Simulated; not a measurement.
# CoP3: a trial structure relaxed

Aim: relax CoP3 from this start, Cu3Au (L1_2) type (Pm-3m, No. 221), and see where it ends.


Computed with an electronic-structure code (DFT PBE, scalar-relativistic, plane waves, PAW, unless a step's input says otherwise).

### 1 The starting structure

The structure is cubic, space group Pm-3m (No. 221). The conventional cell has a = 3.828 Å, b = 3.828 Å, c = 3.828 Å, α = 90.00°, β = 90.00°, γ = 90.00°. Around Co (site symmetry m-3m) lie 12 P at 2.71 Å. Around P (site symmetry 4/mmm) lie 4 Co at 2.71 Å and 8 P at 2.71 Å.

Structure file:

```
CELL_PARAMETERS angstrom
3.82821 0.00000 0.00000
0.00000 3.82821 0.00000
0.00000 0.00000 3.82821
ATOMIC_POSITIONS crystal
Co 0.00000 0.00000 0.00000
P 0.00000 0.50000 0.50000
P 0.50000 0.00000 0.50000
P 0.50000 0.50000 0.00000
```

This is candidate A: Cu3Au (L1_2) type (Pm-3m, No. 221).

### 2 Probe: one point at the start (candidate A)

The input, input.yaml:

```yaml
crystal:
  lattice:
    - [3.8282065925, 0.0, 0.0]
    - [0.0, 3.8282065925, 0.0]
    - [0.0, 0.0, 3.8282065925]
  atoms:
    - { symbol: Co, position: [0.0, 0.0, 0.0], spin: 3.0 }
    - { symbol: P, position: [0.0, 0.5, 0.5] }
    - { symbol: P, position: [0.5, 0.0, 0.5] }
    - { symbol: P, position: [0.5, 0.5, 0.0] }
basis:
  ecutwfc: 420
kpoints:
  mp_grid: { grid: [6, 6, 6] }
hamiltonian:
  xc: pbe
scf:
  occupations: { method: gaussian, width: 0.1 }
  lower_state_search: "off"
output:
  forces: true
  stress: true
  eigenvalues: true
  populations: true
magnetization:
  spin_polarized: true
```

On the command line:

```
$ dft run input.yaml --threads 1 --pin off --max-ram 2560MiB --backend cpu --events-out ev --progress --plain --runs-dir out
```

The program printed (excerpt; [...] marks lines left out):

```text
[...]
SCF converged after 17 iterations
Magnetization: -0.0000 μB (16.0000 up, 16.0000 down)
Absolute magnetization: 0.0000 μB (∫|ρ↑−ρ↓|, with the PAW one-centre terms)
Spin contamination: 0.0000 ħ² per cell (⟨S²⟩ above its minimum at these occupations)
Per-site moments (μB) at R_I (Å): [(-1.2546381654775462e-5, 1.1166172220526658), (5.754755814626701e-7, 1.1166172220526658), (5.75475581557034e-7, 1.1166172220526658), (5.754755814508041e-7, 1.1166172220526658)]
Free energy (F): -7390.751941 eV
[...]
E sigma→0 (E₀):  -7390.745639 eV
Entropy (-TS):   -0.012604 eV (-3.151 meV/atom)
Fermi energy:    12.383288 eV
[...]
--- Forces (eV/Å), atoms counted from 1 ---
  atom   1  Co    -0.00000000     0.00000000     0.00000000
  atom   2  P      0.00000000    -0.00000000     0.00000000
  atom   3  P      0.00000000    -0.00000000    -0.00000000
  atom   4  P      0.00000000     0.00000000    -0.00000000
[...]
--- Stress (GPa, compression-positive) ---
       -6.608100       0.000000      -0.000000
       -0.000000      -6.608100       0.000000
        0.000000      -0.000000      -6.608100
  P = ⅓ Tr σ = -6.6081 GPa (-66.081 kbar)
--- Band table (eV; the first three rows and the last of 40) ---
  k-point 0 ↑: bands = ["-82.0758", "-45.4059", "-45.4059", "-45.4059", "-3.2651", "4.4757", "4.4757", "6.5271", "6.5271", "6.5271", "10.9815", "10.9815", "10.9815", "11.5769", "11.5769", "11.7356", "13.2498", "13.2498", "13.2498", "16.0864", "16.0864", "16.0864"]
[...]
--- Löwdin populations: 4 sites ---
  site symbol       q [e]    m [muB]
     0     Co     16.5631    -0.0000
     1      P      4.9857     0.0000
     2      P      4.9857     0.0000
     3      P      4.9857     0.0000
  spilling = 0.014992 (of n_electrons = 32.000000)
```

Run time: 5.8 s. Hardware: 1 thread of Intel Xeon Platinum 8259CL at 2.50GHz (Skylake/Cascade Lake), shared host; peak memory 0.38 GiB.

Per atom:

```csv
atom,Löwdin electrons
Co1,16.56
P2,4.99
P3,4.99
P4,4.99
```

The Löwdin counts miss 0.48 of the 32 electrons, which the atomic orbitals do not span, so they are no charges.

The probe gives pressure -6.6 GPa, largest force 0.00 eV/Å, gap on this mesh none (metal). With stress or forces this large, a rough relaxation on a coarse mesh goes ahead of the careful one.

### 3 A loose first relaxation (candidate A)

input.yaml, as its differences from that of step 2:

```diff
@@ -6,3 +6,3 @@
   atoms:
-    - { symbol: Co, position: [0.0, 0.0, 0.0], spin: 3.0 }
+    - { symbol: Co, position: [0.0, 0.0, 0.0] }
     - { symbol: P, position: [0.0, 0.5, 0.5] }
@@ -13,3 +13,3 @@
 kpoints:
-  mp_grid: { grid: [6, 6, 6] }
+  mp_grid: { grid: [4, 4, 4] }
 hamiltonian:
@@ -23,4 +23,6 @@
   eigenvalues: true
-  populations: true
-magnetization:
-  spin_polarized: true
+relax:
+  adjacent_minimum: "off"
+  f_tol: 0.04
+  max_steps: 70
+  cell: { stress_tol: 0.4 }
```

On the command line:

```
$ dft run input.yaml --threads 1 --pin off --max-ram 2560MiB --backend cpu --events-out ev --progress --plain --runs-dir out
```

The program printed:

```text
Warning: RAYON_NUM_THREADS=1 ignored (pool sized by the plan → 1); use --threads N
Engine: dft, x86_64-unknown-linux-gnu
Pseudopotentials: kind: paw
Pseudopotential: Co, paw, valence charge 17, recommended cutoff 420 eV (normal), Co.paw
Pseudopotential: P, paw, valence charge 5, recommended cutoff 420 eV (normal), P.paw
Functional definition: PBE
  parameter kappa = 0.804
  parameter beta = 0.06672455060314922
  exchange = pbe_x(kappa = kappa, mu = beta*pi^2/3)
  correlation = pbe_c(beta = beta)
Crystal: 4 atoms, lattice volume = 56.103 Å³
Basis set: ecut = 420 eV, 1045 PW (Γ), exchange–correlation on 54×54×54 points (8 copies of the dense FFT grid, shifted against one another)
Bands: 20, of which v1, the nominal top of the filled ones, is band 16 counted from 1 (15 counted from 0)
Symmetry: 48 space group operations
Space group: Pm-3m (ITA 221), of the structure as read, at distance tolerance 3.8e-5 Å
k-points: 10 of 64
Non-local potential: Co, projectors of the file, l = 0: 3, l = 1: 2, l = 2: 3, l = 3: 1
Non-local potential: P, projectors of the file, l = 0: 2, l = 1: 2, l = 2: 2
PAW form: soft (Blöchl's): semilocal exchange-correlation on the pseudo side does not see the compensation charge
PAW one-centre angular grid: Co, 590 points (default); XC on 64 Gauss nodes
PAW one-centre angular grid: P, 110 points (default); XC on 64 Gauss nodes
Initial density: superposition of atomic densities (neutral atoms: chi_scale 0, normalization atom), corrected by the library's trained network
Initial wavefunctions: pseudopotential atomic-orbital guess
Functional: x = pbe(κ = 0.804, μ = 0.2195149727645171), c = pbe(β = 0.06672455060314922)
SCF iter   1: F=—  HF=-7391.004472 eV  |F-HF|=—  |Δ(HF+E_count)|=         —  Δρ=4.80e-2  dr2=1.20e0  ethr=1.77e-3  ⟨swp⟩=6.0  Hψ=1005  notcnv=0
preconditioner: auto → Resta (q_TF=auto, 2.485 Å⁻¹)  ε∞=14.8  [insulator: Δε(μ)=0.393 eV  Ē_g=6.537 eV  σ=0.100 eV  W_gap=0.70  n_scr=18 (ndim 8)  ℏωp=24.3 eV  f_vac=0.000  D(μ)=2.26/eV (n_scr^D=18)  ε∞_Penn≈14.8]
SCF iter   2: F=—  HF=-7390.943244 eV  |F-HF|=—  |Δ(HF+E_count)|=   6.12e-2  Δρ=1.58e-2  dr2=1.72e-1  ethr=1.77e-3  ⟨swp⟩=1.8  Hψ=306  notcnv=0
SCF iter   3: F=—  HF=-7390.929851 eV  |F-HF|=—  |Δ(HF+E_count)|=   1.34e-2  Δρ=2.86e-3  dr2=7.76e-3  ethr=5.37e-4  ⟨swp⟩=1.0  Hψ=199  notcnv=0
SCF iter   4: F=—  HF=-7390.929460 eV  |F-HF|=—  |Δ(HF+E_count)|=   3.92e-4  Δρ=7.97e-4  dr2=2.27e-4  ethr=2.43e-5  ⟨swp⟩=1.5  Hψ=210  notcnv=0
SCF iter   5: F=—  HF=-7390.929458 eV  |F-HF|=—  |Δ(HF+E_count)|=   1.72e-6  Δρ=2.03e-4  dr2=2.16e-5  ethr=7.08e-7  ⟨swp⟩=2.2  Hψ=325  notcnv=0
SCF iter   6: F=—  HF=-7390.929459 eV  |F-HF|=—  |Δ(HF+E_count)|=   1.30e-6  Δρ=3.18e-5  dr2=8.24e-7  ethr=6.74e-8  ⟨swp⟩=1.0  Hψ=199  notcnv=0
SCF iter   7: F=-7390.929459 eV  HF=-7390.929459 eV  |F-HF|=1.85e-8  |Δ(HF+E_count)|=   1.05e-7  Δρ=9.94e-6  dr2=4.38e-8  ethr=3.13e-10  ⟨swp⟩=6.4  Hψ=942  notcnv=0
SCF 1 converged in 7 iterations: F = -7390.929459 eV  dr2 = 4.38e-8
relax step   1: F+E_penalty+E_count = -7390.92945904 eV  Δ(F+E_penalty+E_count) = +0.000e0 eV  max|allowed force component| = 2.506e-30 eV/Å  Δτ_max = 0.0000 Å  P = -7.658 GPa  Ω = 56.103 Å³  (7 SCF iters, dr2 threshold 1.00e-7 eV, accepted)
Crystal: 4 atoms, lattice volume = 52.903 Å³
Basis set: ecut = 420 eV, 1021 PW (Γ), exchange–correlation on 54×54×54 points (8 copies of the dense FFT grid, shifted against one another)
Initial density: handed on by an earlier stage of this run
Initial wavefunctions: those handed on with the density
iter 1 solved again at ethr=3.04e-4 eV; its pass at ethr=3.10e-3 eV (dr2=9.71e-2 eV) is discarded
SCF iter   1: F=—  HF=-7391.032677 eV  |F-HF|=—  |Δ(HF+E_count)|=         —  Δρ=1.21e-2  dr2=9.52e-2  ethr=3.04e-4  ⟨swp⟩=1.0  Hψ=1140  notcnv=0
preconditioner: auto → Resta (q_TF=auto, 2.509 Å⁻¹)  ε∞=14.5  [insulator: Δε(μ)=0.341 eV  Ē_g=6.808 eV  σ=0.100 eV  W_gap=0.67  n_scr=18 (ndim 8)  ℏωp=25.0 eV  f_vac=0.000  D(μ)=1.95/eV (n_scr^D=18)  ε∞_Penn≈14.5]
SCF iter   2: F=—  HF=-7391.027195 eV  |F-HF|=—  |Δ(HF+E_count)|=   5.48e-3  Δρ=5.16e-3  dr2=2.26e-2  ethr=2.98e-4  ⟨swp⟩=1.0  Hψ=200  notcnv=0
SCF iter   3: F=—  HF=-7391.024810 eV  |F-HF|=—  |Δ(HF+E_count)|=   2.38e-3  Δρ=8.83e-4  dr2=6.19e-4  ethr=7.07e-5  ⟨swp⟩=1.1  Hψ=201  notcnv=0
SCF iter   4: F=—  HF=-7391.024785 eV  |F-HF|=—  |Δ(HF+E_count)|=   2.53e-5  Δρ=3.55e-4  dr2=4.62e-5  ethr=1.93e-6  ⟨swp⟩=1.9  Hψ=244  notcnv=0
SCF iter   5: F=—  HF=-7391.024762 eV  |F-HF|=—  |Δ(HF+E_count)|=   2.32e-5  Δρ=4.90e-5  dr2=1.59e-6  ethr=1.44e-7  ⟨swp⟩=1.4  Hψ=249  notcnv=0
SCF iter   6: F=-7391.024762 eV  HF=-7391.024762 eV  |F-HF|=1.79e-8  |Δ(HF+E_count)|=   8.26e-8  Δρ=1.04e-5  dr2=6.05e-8  ethr=1.25e-9  ⟨swp⟩=5.2  Hψ=927  notcnv=0
SCF 2 converged in 6 iterations: F = -7391.024762 eV  dr2 = 6.05e-8
relax step   2: F+E_penalty+E_count = -7391.02476189 eV  Δ(F+E_penalty+E_count) = -9.530e-2 eV  max|allowed force component| = 8.906e-31 eV/Å  Δτ_max = 0.0000 Å  P = -1.466 GPa  Ω = 52.903 Å³  energy of the carried Pulay correction = +9.804e-4 eV  (6 SCF iters, dr2 threshold 4.00e-7 eV, accepted)
Crystal: 4 atoms, lattice volume = 52.199 Å³
iter 1 solved again at ethr=1.32e-5 eV; its pass at ethr=3.10e-3 eV (dr2=4.24e-3 eV) is discarded
SCF iter   1: F=—  HF=-7391.028236 eV  |F-HF|=—  |Δ(HF+E_count)|=         —  Δρ=2.62e-3  dr2=4.45e-3  ethr=1.32e-5  ⟨swp⟩=1.2  Hψ=1107  notcnv=0
preconditioner: auto → Resta (q_TF=auto, 2.515 Å⁻¹)  ε∞=14.4  [insulator: Δε(μ)=0.295 eV  Ē_g=6.867 eV  σ=0.100 eV  W_gap=0.67  n_scr=18 (ndim 8)  ℏωp=25.2 eV  f_vac=0.000  D(μ)=1.94/eV (n_scr^D=18)  ε∞_Penn≈14.4]
SCF iter   2: F=—  HF=-7391.027979 eV  |F-HF|=—  |Δ(HF+E_count)|=   2.57e-4  Δρ=1.14e-3  dr2=1.09e-3  ethr=1.32e-5  ⟨swp⟩=1.0  Hψ=200  notcnv=0
SCF iter   3: F=—  HF=-7391.027862 eV  |F-HF|=—  |Δ(HF+E_count)|=   1.16e-4  Δρ=2.14e-4  dr2=3.33e-5  ethr=3.40e-6  ⟨swp⟩=1.1  Hψ=201  notcnv=0
SCF iter   4: F=—  HF=-7391.027859 eV  |F-HF|=—  |Δ(HF+E_count)|=   3.38e-6  Δρ=7.56e-5  dr2=1.99e-6  ethr=1.04e-7  ⟨swp⟩=1.7  Hψ=221  notcnv=0
iter 5 did not close the SCF: its close was put off for the readings that it lacked (scf_convergence_deferred on its scf_iter line)
SCF iter   5: F=-7391.027859 eV  HF=-7391.027859 eV  |F-HF|=2.07e-8  |Δ(HF+E_count)|=   3.66e-8  Δρ=9.65e-6  dr2=5.33e-8  ethr=6.23e-9  ⟨swp⟩=1.7  Hψ=297  notcnv=0
SCF iter   6: F=-7391.027859 eV  HF=-7391.027859 eV  |F-HF|=9.99e-10  |Δ(HF+E_count)|=   1.06e-9  Δρ=2.19e-6  dr2=2.94e-9  ethr=1.67e-10  ⟨swp⟩=1.9  Hψ=612  notcnv=0
SCF 3 converged in 6 iterations: F = -7391.027859 eV  dr2 = 2.94e-9
relax step   3: F+E_penalty+E_count = -7391.02785892 eV  Δ(F+E_penalty+E_count) = -3.097e-3 eV  max|allowed force component| = 5.855e-31 eV/Å  Δτ_max = 0.0000 Å  P = +0.178 GPa  Ω = 52.199 Å³  energy of the carried Pulay correction = +1.204e-3 eV  (6 SCF iters, dr2 threshold 4.00e-7 eV, accepted)
Basis set: ecut = 420 eV, 1021 PW (Γ), exchange–correlation on 50×50×50 points (8 copies of the dense FFT grid, shifted against one another)
Initial wavefunctions: pseudopotential atomic-orbital guess (no wavefunctions were taken with the density)
iter 1 solved again at ethr=1.37e-6 eV; its pass at ethr=3.10e-3 eV (dr2=4.38e-4 eV) is discarded
SCF iter   1: F=—  HF=-7391.026927 eV  |F-HF|=—  |Δ(HF+E_count)|=         —  Δρ=2.30e-4  dr2=2.99e-6  ethr=1.37e-6  ⟨swp⟩=2.8  Hψ=1449  notcnv=0
preconditioner: auto → Resta (q_TF=auto, 2.515 Å⁻¹)  ε∞=14.5  [insulator: Δε(μ)=0.289 eV  Ē_g=6.865 eV  σ=0.100 eV  W_gap=0.67  n_scr=18 (ndim 8)  ℏωp=25.2 eV  f_vac=0.000  D(μ)=1.94/eV (n_scr^D=18)  ε∞_Penn≈14.5]
SCF iter   2: F=—  HF=-7391.026822 eV  |F-HF|=—  |Δ(HF+E_count)|=   1.05e-4  Δρ=1.09e-4  dr2=7.70e-7  ethr=9.33e-9  ⟨swp⟩=2.3  Hψ=338  notcnv=0
SCF iter   3: F=—  HF=-7391.026822 eV  |F-HF|=—  |Δ(HF+E_count)|=   8.58e-8  Δρ=2.06e-5  dr2=3.26e-8  ethr=2.41e-9  ⟨swp⟩=2.4  Hψ=332  notcnv=0
SCF iter   4: F=—  HF=-7391.026822 eV  |F-HF|=—  |Δ(HF+E_count)|=   5.93e-9  Δρ=4.88e-6  dr2=1.11e-8  ethr=1.02e-10  ⟨swp⟩=2.1  Hψ=362  notcnv=0
iter 5 did not close the SCF: its close was put off for the readings that it lacked (scf_convergence_deferred on its scf_iter line)
SCF iter   5: F=-7391.026822 eV  HF=-7391.026822 eV  |F-HF|=9.09e-13  |Δ(HF+E_count)|=  7.53e-10  Δρ=3.58e-7  dr2=4.03e-11  ethr=3.48e-11  ⟨swp⟩=1.1  Hψ=201  notcnv=0
SCF iter   6: F=-7391.026822 eV  HF=-7391.026822 eV  |F-HF|=1.27e-11  |Δ(HF+E_count)|=  2.73e-12  Δρ=1.95e-7  dr2=2.11e-11  ethr=1.00e-12  ⟨swp⟩=2.1  Hψ=611  notcnv=0
SCF 4 converged in 6 iterations: F = -7391.026822 eV  dr2 = 2.11e-11
relax step   4: F+E_penalty+E_count = -7391.02682228 eV  Δ(F+E_penalty+E_count) = +1.037e-3 eV  max|allowed force component| = 3.657e-31 eV/Å  Δτ_max = 0.0000 Å  P = +0.164 GPa  Ω = 52.199 Å³  stress off target by 1.64e-1 GPa  SCF on the basis re-selected at this cell (its energy is not comparable with the rows above)  (6 SCF iters)
basis re-selected at this cell: Δ(F+E_penalty+E_count) = +1.037e-3 eV, ΔP = -0.014 GPa vs the last step (what re-selecting the basis moved, of the pressure what is left beyond the Pulay correction that the steps carried, after the strain that the cell walked since its last selection, with what the two solves' SCF thresholds leave and, on support functions, any second-order correction that the steps lacked; it is no measure of the basis error at this ecutwfc). The dense FFT grid was sized anew with the basis: this SCF ran on 25×25×25 points, the steps before it on 27×27×27, so part of this shift can come from that change (see relax.cell in the input reference). This SCF's stress stands 1.64e-1 GPa from its target on what of the cell is left free (relax.cell.stress_tol is 4.00e-1 GPa) and its largest allowed force component is 3.66e-31 eV/Å (relax.f_tol is 4.00e-2 eV/Å): within both
SCF converged after 6 iterations
Free energy (F): -7391.026822 eV
Harris-Foulkes:  -7391.026822 eV  (|F-HF|=1.27e-11)
Internal energy: -7391.017131 eV  (E = F + TS)
E sigma→0 (E₀):  -7391.021977 eV
Entropy (-TS):   -0.009691 eV (-2.423 meV/atom)
Fermi energy:    13.623153 eV
--- Per-component energies (eV) ---
  E_band       = -222.334942
  E_kinetic    = 665.147455
  E_local      = -4093.551446  (includes V_loc(G=0)·N_el)
  E_nonlocal   = 563.936659
  E_hartree    = 1774.914308
  E_xc         = -343.000463
  E_vxc        = -387.298203  (∫ρ·V_xc dr)
  E_paw        = -3228.150372  (= ΣΔE_a)
  E_vpaw       = -520.397738  (= ΣTr[D̂ρ^β])
  E_aug_tail   = 0.000077  (compensation charges beyond the density's cutoff)
  E_ewald      = -2730.313350
  E_smearing   = -0.009691  (= −TS)
  E_closure    = 0.000000  (closes the sum)
  Σ components = -7391.026822   (vs F -7391.026822, Δ=0.00e0)
--- Forces (eV/Å), atoms counted from 1 ---
  atom   1  Co     0.00000000     0.00000000    -0.00000000
  atom   2  P      0.00000000    -0.00000000    -0.00000000
  atom   3  P      0.00000000    -0.00000000    -0.00000000
  atom   4  P     -0.00000000     0.00000000     0.00000000
  max |Σ_I F_I| component: 1.20e-30 eV/Å
--- Stress (GPa, compression-positive) ---
        0.164443      -0.000000       0.000000
       -0.000000       0.164443      -0.000000
        0.000000      -0.000000       0.164443
  P = ⅓ Tr σ = 0.1644 GPa (1.644 kbar)
--- Band table (eV; the first three rows and the last of 10) ---
  k-point 0: bands = ["-80.8424", "-44.1780", "-44.1780", "-44.1780", "-2.7434", "5.6786", "5.6786", "7.3430", "7.3430", "7.3430", "12.0851", "12.0851", "12.0851", "12.6906", "12.8833", "12.8833", "14.5898", "14.5898", "14.5898", "17.6404"]
  k-point 1: bands = ["-80.8423", "-44.1787", "-44.1780", "-44.1780", "-2.1549", "2.8555", "6.1310", "7.7139", "7.7139", "9.5473", "11.1259", "11.5067", "11.5067", "12.1554", "12.9504", "14.1316", "14.1316", "14.7900", "15.0768", "15.6527"]
  k-point 2: bands = ["-80.8424", "-44.1794", "-44.1779", "-44.1779", "-0.9484", "0.5835", "6.8422", "8.2468", "8.2468", "9.6090", "10.8215", "10.8215", "11.9785", "12.0042", "12.2278", "13.2501", "13.2804", "13.2804", "15.2342", "17.5419"]
  k-point 9: bands = ["-80.8424", "-44.1792", "-44.1792", "-44.1792", "2.6991", "2.6991", "2.6991", "4.5739", "6.4769", "6.4769", "6.4769", "11.9094", "12.6622", "12.6622", "13.1225", "13.1225", "13.1225", "19.0994", "19.0994", "19.3263"]
--- Relaxed structure (3 steps of the walk, 3 accepted, 1 SCFs on fresh bases) ---
  F+E_penalty+E_count = -7391.02682228 eV   max|allowed force component| = 3.657e-31 eV/Å   (the final SCF, on the basis selected at the relaxed cell)
  cell:  # Å, volume = 52.1986 Å³
    - [3.7372561395793533, -1.0351873451081393e-33, -7.703719777548943e-34]
    - [-5.216060266048763e-34, 3.7372561395793533, 2.5679065925163143e-34]
    - [-7.703719777548943e-34, 2.5679065925163143e-34, 3.7372561395793533]
  atoms:
    - { symbol: Co, position: [4.9457350902497985e-36, -1.7538321765597587e-36, -5.568046128092987e-37] }
    - { symbol: P, position: [-4.487190114994155e-36, 0.5, 0.5] }
    - { symbol: P, position: [0.5, 9.44213704625906e-37, 0.5] }
    - { symbol: P, position: [0.5, 0.5, 3.6028533769993044e-37] }
```

It took 5 s on 1 thread of Intel Xeon Platinum 8259CL at 2.50GHz (Skylake/Cascade Lake), shared host; peak memory 0.36 GiB.

Step by step:

```csv
step,energy from step 1 (eV/cell),largest force component (eV/Å),pressure (GPa),volume (Å³)
1,0.0000,0.0000,-7.66,56.10
2,-0.0953,0.0000,-1.47,52.90
3,-0.0984,0.0000,0.18,52.20
4,-0.0974,0.0000,0.16,52.20
```

Step 1 is the start. Step 4 repeats the geometry before it on a plane-wave basis chosen anew for that cell, so its energy need not be comparable with the rows above.

|  | before | after | change |
| --- | --- | --- | --- |
| a (Å) | 3.828 | 3.737 | -2.4 % |
| b (Å) | 3.828 | 3.737 | -2.4 % |
| c (Å) | 3.828 | 3.737 | -2.4 % |
| volume (Å³/atom) | 14.03 | 13.05 | -7.0 % |
| shortest distance (Å) | 2.707 | 2.643 | -2.4 % |
| space group (0.01 Å) | Pm-3m | Pm-3m | same |

The run keeps the 48 symmetry operations of the start, so it could not have lowered the symmetry.

[end of part 1 of 2]
